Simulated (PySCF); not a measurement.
# C₅H₄F₂: core binding energies at several levels of theory

How much do the core binding energies of C₅H₄F₂ (`FC1=C(F)CC=C1`) depend on the level of theory, and what does each level cost?

Programs: PySCF 2.14.0, with density-fitted response routines of our own. Each step states its level of theory. These are calculated values for one molecule in the gas phase, unless marked as measured. Atoms are numbered from 0 throughout.

## 1. Starting geometry

11 atoms, charge 0, multiplicity 1; geometry from: GFN2-xTB. The atoms were then displaced at random by about 0.01 Å, so the start is not that level's minimum.

Bonds of the start (Å): F0–C1 1.35, C1–C2 1.34, C2–F3 1.37, C2–C4 1.48, C4–C5 1.51, C5–C6 1.35, C6–C1 1.44, C4–H7 1.08, C4–H8 1.06, C5–H9 1.07, C6–H10 1.08.

## 2. Optimising the geometry at PBE0-D3(BJ)/def2-SVP

The job: settings as JSON, then the geometry in Å.

```
{"job": {"xc": "PBE0", "basis": "def2-SVP", "d3": "d3bj", "grid": 1, "shake": 0.01, "kind": "geom"}, "charge": 0, "multiplicity": 1}
F      2.339700     1.152150     0.158770
C      1.121630     0.572260     0.072220
C      0.850630    -0.702630    -0.257470
F      1.766850    -1.668930    -0.572750
C     -0.603470    -0.949900    -0.223460
C     -1.133630     0.401520     0.177580
C     -0.109920     1.259300     0.342540
H     -0.849030    -1.711680     0.505650
H     -0.983140    -1.263180    -1.163830
H     -2.179810     0.591840     0.314480
H     -0.181690     2.293440     0.630610
```

The run is started by

```
$ OMP_NUM_THREADS=1 python probes_run.py task.json out
```

This one command runs all jobs of the session in turn.

Output:

```text
step   0  E = -391.86165824  max force = 0.034905
step   1  E = -391.86180063  max force = 0.013927
step   2  E = -391.86541072  max force = 0.007028
step   3  E = -391.86592901  max force = 0.009801
step   4  E = -391.86635489  max force = 0.003779
step   5  E = -391.86646837  max force = 0.001687
step   6  E = -391.86650443  max force = 0.000852
step   7  E = -391.86651871  max force = 0.000300
optimisation converged
```

It took 43 s on 1 thread of Arm Neoverse V1, shared host; peak memory 0.52 GiB.

Along the way:

```
step  energy from step 0 (eV)  largest force component (eV/Å)
   0                   0.0000                          1.7949
   1                  -0.0039                          0.7162
   2                  -0.1021                          0.3614
   3                  -0.1162                          0.5040
   4                  -0.1278                          0.1943
   5                  -0.1309                          0.0867
   6                  -0.1319                          0.0438
   7                  -0.1323                          0.0154
```

Close pairs (by a distance rule), those that changed most:

```
  bond  before (Å)  after (Å)  change (Å)
 C2–F3       1.368      1.323      -0.045
 C4–H8       1.061      1.105      +0.044
 F0–C1       1.352      1.323      -0.029
 C1–C6       1.436      1.459      +0.023
 C4–H7       1.083      1.105      +0.022
 C5–H9       1.072      1.090      +0.017
C6–H10       1.076      1.091      +0.015
 C2–C4       1.475      1.489      +0.013
```

The end geometry stands in the next job.

```
                         at the end point                value
  point group (found at 0.08 Å tolerance)                   Cs
rotational constants (GHz, main isotopes)  3.615, 3.170, 1.707
                        dipole moment (D)                 2.42
```

## 3. X-ray photoelectron lines: SCAN, X2C

The job: settings as JSON, then the geometry in Å.

```
{"job": {"kind": "xps"}, "charge": 0, "multiplicity": 1}
F      2.284847     1.183803    -0.362831
C      1.121299     0.583502    -0.175021
C      0.782705    -0.671349    -0.530273
F      1.533550    -1.573791    -1.140309
C     -0.627552    -0.933702    -0.132374
C     -1.046790     0.357653     0.505092
C     -0.016291     1.227009     0.472968
H     -0.702433    -1.782932     0.570712
H     -1.256036    -1.191158    -1.003899
H     -2.035458     0.532822     0.928068
H      0.006846     2.247485     0.857054
```

Method: delta-SCF UKS SCAN, pcX-2 on the ionised atom, pcseg-1 elsewhere, spin-free X2C.

Output:

```text
ground state, core basis on atom 0 (F), 149 functions
  cycle   1  E = -392.58425514  |g| = 6.30e-01
  cycle   2  E = -392.48844914  |g| = 9.87e-01
  cycle   3  E = -392.64626724  |g| = 1.80e-01
  cycle   4  E = -392.65313276  |g| = 5.93e-02
  cycle   5  E = -392.65382922  |g| = 2.87e-02
  cycle   6  E = -392.65402721  |g| = 6.16e-03
  cycle   7  E = -392.65403479  |g| = 1.97e-03
  cycle   8  E = -392.65403555  |g| = 7.15e-04
  cycle   9  E = -392.65403700  |g| = 4.46e-04
  E(ground) = -392.65857289 Eh
hole in F 1s of atom 0
  cycle   1  E = -366.27461878  |g| = 2.58e+00
  cycle   2  E = -364.71561512  |g| = 2.63e+00
  cycle   3  E = -366.38012253  |g| = 1.17e+00
  cycle   4  E = -367.06457642  |g| = 4.57e-01
  cycle   5  E = -367.11604783  |g| = 3.02e-01
  cycle   6  E = -367.16462027  |g| = 7.67e-02
  cycle   7  E = -367.16685358  |g| = 3.26e-02
  cycle   8  E = -367.16736966  |g| = 7.10e-03
  cycle   9  E = -367.16739764  |g| = 1.20e-03
  cycle  10  E = -367.16739704  |g| = 1.20e-03
  cycle  11  E = -367.16739890  |g| = 5.41e-04
  cycle  12  E = -367.16739963  |g| = 4.90e-04
  E(ion) = -367.17800275 Eh   <S^2> = 0.7570   hole on atom = 1.000   binding energy = 693.362 eV
ground state, core basis on atom 1 (C), 149 functions
  cycle   1  E = -392.61514071  |g| = 1.05e-01
  cycle   2  E = -392.61195097  |g| = 1.62e-01
  cycle   3  E = -392.61625054  |g| = 2.42e-02
  cycle   4  E = -392.61625415  |g| = 2.19e-02
  cycle   5  E = -392.61638918  |g| = 1.95e-03
  cycle   6  E = -392.61638998  |g| = 6.32e-04
  cycle   7  E = -392.61639018  |g| = 1.02e-04
  E(ground) = -392.61925776 Eh
hole in C 1s of atom 1
  cycle   1  E = -381.28258294  |g| = 1.52e+00
  cycle   2  E = -379.32561983  |g| = 2.44e+00
  cycle   3  E = -381.61462524  |g| = 7.21e-01
  cycle   4  E = -381.77068598  |g| = 4.53e-01
  cycle   5  E = -381.84537437  |g| = 1.24e-01
  cycle   6  E = -381.85031003  |g| = 6.42e-02
  cycle   7  E = -381.85235857  |g| = 1.78e-02
  cycle   8  E = -381.85257395  |g| = 8.95e-03
  cycle   9  E = -381.85266931  |g| = 5.93e-03
  cycle  10  E = -381.85273228  |g| = 4.94e-03
  cycle  11  E = -381.85278952  |g| = 2.50e-03
  cycle  12  E = -381.85280928  |g| = 2.10e-03
  cycle  13  E = -381.85281573  |g| = 1.33e-03
  cycle  14  E = -381.85281956  |g| = 5.35e-04
  cycle  15  E = -381.85282089  |g| = 2.56e-04
  E(ion) = -381.85602020 Eh   <S^2> = 0.8384   hole on atom = 1.000   binding energy = 292.883 eV
ground state, core basis on atom 2 (C), 149 functions
  cycle   1  E = -392.61665142  |g| = 5.94e-02
  cycle   2  E = -392.61657705  |g| = 2.87e-02
  cycle   3  E = -392.61648680  |g| = 3.54e-02
  cycle   4  E = -392.61672293  |g| = 6.38e-03
  cycle   5  E = -392.61673256  |g| = 1.46e-03
  cycle   6  E = -392.61673382  |g| = 4.34e-04
  E(ground) = -392.61921260 Eh
hole in C 1s of atom 2
  cycle   1  E = -381.28473911  |g| = 1.52e+00
  cycle   2  E = -379.07727766  |g| = 2.52e+00
  cycle   3  E = -381.53604882  |g| = 8.17e-01
  cycle   4  E = -381.78394610  |g| = 4.55e-01
  cycle   5  E = -381.85667521  |g| = 1.51e-01
  cycle   6  E = -381.86391743  |g| = 5.58e-02
  cycle   7  E = -381.86503469  |g| = 1.87e-02
  cycle   8  E = -381.86517609  |g| = 1.01e-02
  cycle   9  E = -381.86525233  |g| = 4.41e-03
  cycle  10  E = -381.86530504  |g| = 3.48e-03
  cycle  11  E = -381.86534415  |g| = 2.68e-03
  cycle  12  E = -381.86537396  |g| = 2.30e-03
  cycle  13  E = -381.86539080  |g| = 1.61e-03
  cycle  14  E = -381.86539819  |g| = 5.60e-04
  cycle  15  E = -381.86539759  |g| = 3.36e-04
  E(ion) = -381.86865250 Eh   <S^2> = 0.8114   hole on atom = 1.000   binding energy = 292.538 eV
ground state, core basis on atom 3 (F), 149 functions
  cycle   1  E = -392.65386464  |g| = 1.20e-01
  cycle   2  E = -392.65269204  |g| = 9.20e-02
  cycle   3  E = -392.65288723  |g| = 8.17e-02
  cycle   4  E = -392.65414419  |g| = 1.55e-02
  cycle   5  E = -392.65420307  |g| = 1.07e-03
  cycle   6  E = -392.65420221  |g| = 5.73e-04
  cycle   7  E = -392.65420415  |g| = 1.35e-04
  E(ground) = -392.65856743 Eh
hole in F 1s of atom 3
  cycle   1  E = -366.27133654  |g| = 2.58e+00
  cycle   2  E = -364.33373327  |g| = 2.70e+00
  cycle   3  E = -365.69782789  |g| = 1.50e+00
  cycle   4  E = -367.06239443  |g| = 4.59e-01
  cycle   5  E = -367.11523055  |g| = 3.09e-01
  cycle   6  E = -367.15729871  |g| = 1.48e-01
  cycle   7  E = -367.16893916  |g| = 1.77e-02
  cycle   8  E = -367.16907242  |g| = 8.40e-03
  cycle   9  E = -367.16910644  |g| = 2.03e-03
  cycle  10  E = -367.16910797  |g| = 1.32e-03
  cycle  11  E = -367.16910972  |g| = 6.07e-04
  cycle  12  E = -367.16911117  |g| = 5.77e-04
  cycle  13  E = -367.16911143  |g| = 5.68e-04
  cycle  14  E = -367.16911423  |g| = 5.44e-04
  cycle  15  E = -367.16912163  |g| = 5.02e-04
  cycle  16  E = -367.16912802  |g| = 4.37e-04
  E(ion) = -367.17935956 Eh   <S^2> = 0.7597   hole on atom = 1.000   binding energy = 693.325 eV
ground state, core basis on atom 4 (C), 149 functions
  cycle   1  E = -392.60858954  |g| = 9.50e-02
  cycle   2  E = -392.60642459  |g| = 1.36e-01
  cycle   3  E = -392.60936515  |g| = 2.48e-02
  cycle   4  E = -392.60940278  |g| = 1.92e-02
  cycle   5  E = -392.60950504  |g| = 2.36e-03
  cycle   6  E = -392.60950486  |g| = 6.60e-04
  cycle   7  E = -392.60950535  |g| = 1.49e-04
  E(ground) = -392.61184244 Eh
hole in C 1s of atom 4
  cycle   1  E = -381.33031202  |g| = 1.51e+00
  cycle   2  E = -380.46736227  |g| = 1.95e+00
  cycle   3  E = -381.76143961  |g| = 5.24e-01
  cycle   4  E = -381.80721336  |g| = 4.04e-01
  cycle   5  E = -381.88715775  |g| = 8.33e-02
  cycle   6  E = -381.88912562  |g| = 5.04e-02
  cycle   7  E = -381.89003900  |g| = 1.20e-02
  cycle   8  E = -381.89008694  |g| = 7.98e-03
  cycle   9  E = -381.89012253  |g| = 3.41e-03
  cycle  10  E = -381.89013203  |g| = 1.67e-03
  cycle  11  E = -381.89013762  |g| = 1.33e-03
  cycle  12  E = -381.89014102  |g| = 8.74e-04
  cycle  13  E = -381.89014453  |g| = 7.19e-04
  cycle  14  E = -381.89014833  |g| = 6.29e-04
  cycle  15  E = -381.89015350  |g| = 5.96e-04
  cycle  16  E = -381.89015577  |g| = 5.25e-04
  cycle  17  E = -381.89016090  |g| = 5.01e-04
  cycle  18  E = -381.89016582  |g| = 2.88e-04
  E(ion) = -381.89247056 Eh   <S^2> = 0.7737   hole on atom = 1.000   binding energy = 291.689 eV
ground state, core basis on atom 5 (C), 149 functions
  cycle   1  E = -392.61039697  |g| = 5.85e-02
  cycle   2  E = -392.61022334  |g| = 3.23e-02
  cycle   3  E = -392.61005540  |g| = 4.00e-02
  cycle   4  E = -392.61047188  |g| = 7.43e-03
  cycle   5  E = -392.61048596  |g| = 4.14e-04
  E(ground) = -392.61337092 Eh
hole in C 1s of atom 5
  cycle   1  E = -381.34643155  |g| = 1.52e+00
  cycle   2  E = -380.08675571  |g| = 2.12e+00
  cycle   3  E = -381.75019265  |g| = 5.94e-01
  cycle   4  E = -381.82427177  |g| = 4.48e-01
  cycle   5  E = -381.92572318  |g| = 1.36e-01
  cycle   6  E = -381.93395397  |g| = 5.01e-02
  cycle   7  E = -381.93507892  |g| = 1.36e-02
  cycle   8  E = -381.93516304  |g| = 8.06e-03
  cycle   9  E = -381.93520755  |g| = 3.64e-03
  cycle  10  E = -381.93523143  |g| = 2.63e-03
  cycle  11  E = -381.93524231  |g| = 1.43e-03
  cycle  12  E = -381.93524849  |g| = 9.48e-04
  cycle  13  E = -381.93524956  |g| = 4.53e-04
  E(ion) = -381.93820580 Eh   <S^2> = 0.7971   hole on atom = 1.000   binding energy = 290.486 eV
ground state, core basis on atom 6 (C), 149 functions
  cycle   1  E = -392.61085766  |g| = 6.10e-02
  cycle   2  E = -392.61028713  |g| = 5.26e-02
  cycle   3  E = -392.61050328  |g| = 4.37e-02
  cycle   4  E = -392.61102106  |g| = 7.77e-03
  cycle   5  E = -392.61103404  |g| = 9.56e-04
  cycle   6  E = -392.61103587  |g| = 4.46e-04
  E(ground) = -392.61372988 Eh
hole in C 1s of atom 6
  cycle   1  E = -381.34240477  |g| = 1.51e+00
  cycle   2  E = -380.36990811  |g| = 2.00e+00
  cycle   3  E = -381.79611931  |g| = 5.06e-01
  cycle   4  E = -381.84833423  |g| = 3.72e-01
  cycle   5  E = -381.90954156  |g| = 1.27e-01
  cycle   6  E = -381.91561095  |g| = 5.90e-02
  cycle   7  E = -381.91738195  |g| = 1.93e-02
  cycle   8  E = -381.91771624  |g| = 1.29e-02
  cycle   9  E = -381.91791570  |g| = 7.54e-03
  cycle  10  E = -381.91807422  |g| = 6.56e-03
  cycle  11  E = -381.91818633  |g| = 3.08e-03
  cycle  12  E = -381.91819794  |g| = 2.19e-03
  cycle  13  E = -381.91820662  |g| = 1.80e-03
  cycle  14  E = -381.91821340  |g| = 7.47e-04
  cycle  15  E = -381.91821563  |g| = 5.75e-04
  cycle  16  E = -381.91821636  |g| = 4.58e-04
  E(ion) = -381.92077941 Eh   <S^2> = 0.8654   hole on atom = 1.000   binding energy = 290.970 eV
```

Run time: 59 s. Hardware: 1 thread of Arm Neoverse V1, shared host; peak memory 0.51 GiB.

Binding energies by hole, beside the orbital energy of the ground state; the difference holds orbital relaxation and, for a density functional, its self-interaction error:

```
     hole  stands for                      environment          ΔSCF (eV)  −ε (eV)   ⟨S²⟩
F1s on F0          F0                 vinylic fluorine             693.36    667.4  0.757
C1s on C1          C1  fully substituted alkene carbon             292.88    276.0  0.838
C1s on C2          C2  fully substituted alkene carbon             292.54    276.0  0.811
F1s on F3          F3                 vinylic fluorine             693.32    667.5  0.760
C1s on C4          C4                  allylic sp3 CH2             291.69    274.6  0.774
C1s on C5          C5                        alkene CH             290.49    274.1  0.797
C1s on C6          C6                        alkene CH  290.97 (doubtful)    274.3  0.865
```

Doubtful: the ion did not converge, its hole moved, or its ⟨S²⟩ is well above 0.75.

## 4. Core holes by ΔSCF: B3LYP, X2C

The job, as its differences from that of step 3:

```diff
@@ -1,2 +1,2 @@
-{"job": {"kind": "xps"}, "charge": 0, "multiplicity": 1}
+{"job": {"kind": "xps", "xc": "B3LYP"}, "charge": 0, "multiplicity": 1}
 F      2.284847     1.183803    -0.362831
```

Method: delta-SCF UKS B3LYP, pcX-2 on the ionised atom, pcseg-1 elsewhere, spin-free X2C.

Output:

```text
ground state, core basis on atom 0 (F), 149 functions
  cycle   1  E = -392.74040987  |g| = 5.96e-01
  cycle   2  E = -392.67301362  |g| = 8.87e-01
  cycle   3  E = -392.79898523  |g| = 1.11e-01
  cycle   4  E = -392.80129051  |g| = 4.24e-02
  cycle   5  E = -392.80168333  |g| = 1.23e-02
  cycle   6  E = -392.80171171  |g| = 5.03e-03
  cycle   7  E = -392.80171803  |g| = 7.94e-04
  cycle   8  E = -392.80171856  |g| = 1.72e-04
  E(ground) = -392.80165571 Eh
hole in F 1s of atom 0
  cycle   1  E = -366.43278332  |g| = 2.60e+00
  cycle   2  E = -364.96665332  |g| = 2.63e+00
  cycle   3  E = -366.68082193  |g| = 1.09e+00
  cycle   4  E = -367.26297264  |g| = 3.97e-01
  cycle   5  E = -367.30563185  |g| = 2.28e-01
  cycle   6  E = -367.33117771  |g| = 5.77e-02
  cycle   7  E = -367.33256168  |g| = 1.21e-02
  cycle   8  E = -367.33262118  |g| = 4.51e-03
  cycle   9  E = -367.33263190  |g| = 4.97e-04
  E(ion) = -367.33254992 Eh   <S^2> = 0.7547   hole on atom = 1.000   binding energy = 693.050 eV
ground state, core basis on atom 1 (C), 149 functions
  cycle   1  E = -392.75736757  |g| = 8.10e-02
  cycle   2  E = -392.75609428  |g| = 1.12e-01
  cycle   3  E = -392.75814751  |g| = 1.16e-02
  cycle   4  E = -392.75815795  |g| = 8.90e-03
  cycle   5  E = -392.75817403  |g| = 8.80e-04
  cycle   6  E = -392.75817446  |g| = 1.06e-04
  E(ground) = -392.75785459 Eh
hole in C 1s of atom 1
  cycle   1  E = -381.42911298  |g| = 1.52e+00
  cycle   2  E = -380.46133101  |g| = 2.10e+00
  cycle   3  E = -381.90682718  |g| = 4.62e-01
  cycle   4  E = -381.95962739  |g| = 2.81e-01
  cycle   5  E = -381.98963545  |g| = 6.41e-02
  cycle   6  E = -381.99118412  |g| = 2.08e-02
  cycle   7  E = -381.99141042  |g| = 5.96e-03
  cycle   8  E = -381.99144125  |g| = 3.12e-03
  cycle   9  E = -381.99145891  |g| = 1.69e-03
  cycle  10  E = -381.99146506  |g| = 1.13e-03
  cycle  11  E = -381.99146855  |g| = 3.65e-04
  E(ion) = -381.99113019 Eh   <S^2> = 0.7735   hole on atom = 1.000   binding energy = 292.977 eV
ground state, core basis on atom 2 (C), 149 functions
  cycle   1  E = -392.75790322  |g| = 5.33e-02
  cycle   2  E = -392.75741641  |g| = 5.80e-02
  cycle   3  E = -392.75806441  |g| = 1.94e-02
  cycle   4  E = -392.75814604  |g| = 8.18e-03
  cycle   5  E = -392.75815877  |g| = 4.16e-04
  E(ground) = -392.75776339 Eh
hole in C 1s of atom 2
  cycle   1  E = -381.43056063  |g| = 1.53e+00
  cycle   2  E = -380.43205459  |g| = 2.13e+00
  cycle   3  E = -381.93726529  |g| = 4.04e-01
  cycle   4  E = -381.97523108  |g| = 2.68e-01
  cycle   5  E = -382.00159169  |g| = 7.40e-02
  cycle   6  E = -382.00395471  |g| = 1.92e-02
  cycle   7  E = -382.00415418  |g| = 5.11e-03
  cycle   8  E = -382.00417266  |g| = 3.34e-03
  cycle   9  E = -382.00418319  |g| = 1.33e-03
  cycle  10  E = -382.00418764  |g| = 8.28e-04
  cycle  11  E = -382.00418842  |g| = 2.79e-04
  E(ion) = -382.00379020 Eh   <S^2> = 0.7710   hole on atom = 1.000   binding energy = 292.631 eV
ground state, core basis on atom 3 (F), 149 functions
  cycle   1  E = -392.80146921  |g| = 8.63e-02
  cycle   2  E = -392.80109091  |g| = 6.60e-02
  cycle   3  E = -392.80151395  |g| = 3.85e-02
  cycle   4  E = -392.80172163  |g| = 3.55e-03
  cycle   5  E = -392.80172343  |g| = 9.57e-04
  cycle   6  E = -392.80172350  |g| = 3.04e-04
  E(ground) = -392.80169987 Eh
hole in F 1s of atom 3
  cycle   1  E = -366.43006838  |g| = 2.60e+00
  cycle   2  E = -365.63835220  |g| = 2.42e+00
  cycle   3  E = -366.80693896  |g| = 9.58e-01
  cycle   4  E = -367.23462024  |g| = 4.55e-01
  cycle   5  E = -367.33082405  |g| = 8.54e-02
  cycle   6  E = -367.33217971  |g| = 6.46e-02
  cycle   7  E = -367.33400533  |g| = 1.28e-02
  cycle   8  E = -367.33407478  |g| = 5.04e-03
  cycle   9  E = -367.33408804  |g| = 1.56e-03
  cycle  10  E = -367.33408949  |g| = 6.23e-04
  cycle  11  E = -367.33408970  |g| = 1.93e-04
  E(ion) = -367.33405228 Eh   <S^2> = 0.7547   hole on atom = 1.000   binding energy = 693.010 eV
ground state, core basis on atom 4 (C), 149 functions
  cycle   1  E = -392.75091921  |g| = 6.45e-02
  cycle   2  E = -392.75029396  |g| = 7.95e-02
  cycle   3  E = -392.75131074  |g| = 1.29e-02
  cycle   4  E = -392.75133510  |g| = 4.92e-03
  cycle   5  E = -392.75133965  |g| = 6.71e-04
  cycle   6  E = -392.75133949  |g| = 2.09e-04
  E(ground) = -392.75106676 Eh
hole in C 1s of atom 4
  cycle   1  E = -381.47805023  |g| = 1.52e+00
  cycle   2  E = -380.85721114  |g| = 1.81e+00
  cycle   3  E = -381.96453077  |g| = 3.82e-01
  cycle   4  E = -381.99287159  |g| = 2.78e-01
  cycle   5  E = -382.02901806  |g| = 4.12e-02
  cycle   6  E = -382.02963079  |g| = 2.04e-02
  cycle   7  E = -382.02977925  |g| = 4.11e-03
  cycle   8  E = -382.02978761  |g| = 1.48e-03
  cycle   9  E = -382.02978936  |g| = 7.35e-04
  cycle  10  E = -382.02978941  |g| = 4.55e-04
  E(ion) = -382.02963130 Eh   <S^2> = 0.7593   hole on atom = 1.000   binding energy = 291.745 eV
ground state, core basis on atom 5 (C), 149 functions
  cycle   1  E = -392.75247341  |g| = 4.47e-02
  cycle   2  E = -392.75231691  |g| = 3.13e-02
  cycle   3  E = -392.75241369  |g| = 2.42e-02
  cycle   4  E = -392.75256171  |g| = 4.24e-03
  cycle   5  E = -392.75256428  |g| = 3.66e-04
  E(ground) = -392.75250804 Eh
hole in C 1s of atom 5
  cycle   1  E = -381.49249468  |g| = 1.52e+00
  cycle   2  E = -380.52250408  |g| = 2.01e+00
  cycle   3  E = -381.96983095  |g| = 4.46e-01
  cycle   4  E = -382.01515649  |g| = 3.25e-01
  cycle   5  E = -382.06882625  |g| = 8.03e-02
  cycle   6  E = -382.07172842  |g| = 2.21e-02
  cycle   7  E = -382.07197221  |g| = 5.58e-03
  cycle   8  E = -382.07199574  |g| = 2.75e-03
  cycle   9  E = -382.07200495  |g| = 1.44e-03
  cycle  10  E = -382.07201058  |g| = 9.74e-04
  cycle  11  E = -382.07201159  |g| = 3.87e-04
  E(ion) = -382.07201643 Eh   <S^2> = 0.7725   hole on atom = 1.000   binding energy = 290.631 eV
ground state, core basis on atom 6 (C), 149 functions
  cycle   1  E = -392.75298918  |g| = 4.55e-02
  cycle   2  E = -392.75272929  |g| = 3.82e-02
  cycle   3  E = -392.75293375  |g| = 2.52e-02
  cycle   4  E = -392.75309488  |g| = 2.89e-03
  cycle   5  E = -392.75309724  |g| = 3.37e-04
  E(ground) = -392.75286671 Eh
hole in C 1s of atom 6
  cycle   1  E = -381.48962739  |g| = 1.52e+00
  cycle   2  E = -380.74363564  |g| = 1.89e+00
  cycle   3  E = -381.98492934  |g| = 3.95e-01
  cycle   4  E = -382.02625644  |g| = 2.51e-01
  cycle   5  E = -382.05397990  |g| = 5.46e-02
  cycle   6  E = -382.05524550  |g| = 1.57e-02
  cycle   7  E = -382.05536414  |g| = 5.29e-03
  cycle   8  E = -382.05539585  |g| = 3.14e-03
  cycle   9  E = -382.05541927  |g| = 1.80e-03
  cycle  10  E = -382.05543410  |g| = 1.67e-03
  cycle  11  E = -382.05543995  |g| = 4.95e-04
  E(ion) = -382.05520284 Eh   <S^2> = 0.7767   hole on atom = 1.000   binding energy = 291.098 eV
```

Run time: 58 s. Hardware: 1 thread of Arm Neoverse V1, shared host; peak memory 0.6 GiB.

Binding energies by hole, beside the orbital energy of the ground state; the difference holds orbital relaxation and, for a density functional, its self-interaction error:

```
     hole  stands for                      environment  ΔSCF (eV)  −ε (eV)   ⟨S²⟩
F1s on F0          F0                 vinylic fluorine     693.05    672.8  0.755
C1s on C1          C1  fully substituted alkene carbon     292.98    279.4  0.773
C1s on C2          C2  fully substituted alkene carbon     292.63    279.3  0.771
F1s on F3          F3                 vinylic fluorine     693.01    672.9  0.755
C1s on C4          C4                  allylic sp3 CH2     291.75    277.9  0.759
C1s on C5          C5                        alkene CH     290.63    277.5  0.773
C1s on C6          C6                        alkene CH     291.10    277.6  0.777
```

(Part 1 of 4 ends here.)
